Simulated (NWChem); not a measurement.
Species: imidazole (C3H4N2); SMILES c1c[nH]cn1

```xyz
9

C     -0.9120    -0.7318     0.0000
C     -0.9553     0.6421     0.0000
N      0.3573     1.0369     0.0000
C      1.1185    -0.0899     0.0000
N      0.3814    -1.1715     0.0000
H     -1.7534    -1.4239     0.0000
H     -1.7787     1.3518     0.0000
H      0.6945     1.9903     0.0000
H      2.2083    -0.0563     0.0000
```
Atoms are numbered in this order, from 1.

Computed with NWChem. Structure relaxed at the PBE0/def2-SVP level. Level: PBE0/def2-SVP with SMD (1 M gas to 1 M solution), gas-phase geometry.

For solvent toluene:

```yaml
cavity-dispersion-structure term (kcal/mol): -3.1
dipole in solution (D): 4.47
```

Question: How do the values read with solvent water instead?

Answer: 
| Item | Value |
|---|---|
| cavity-dispersion-structure term (kcal/mol) | 1.7 |
| dipole in solution (D) | 5.10 |
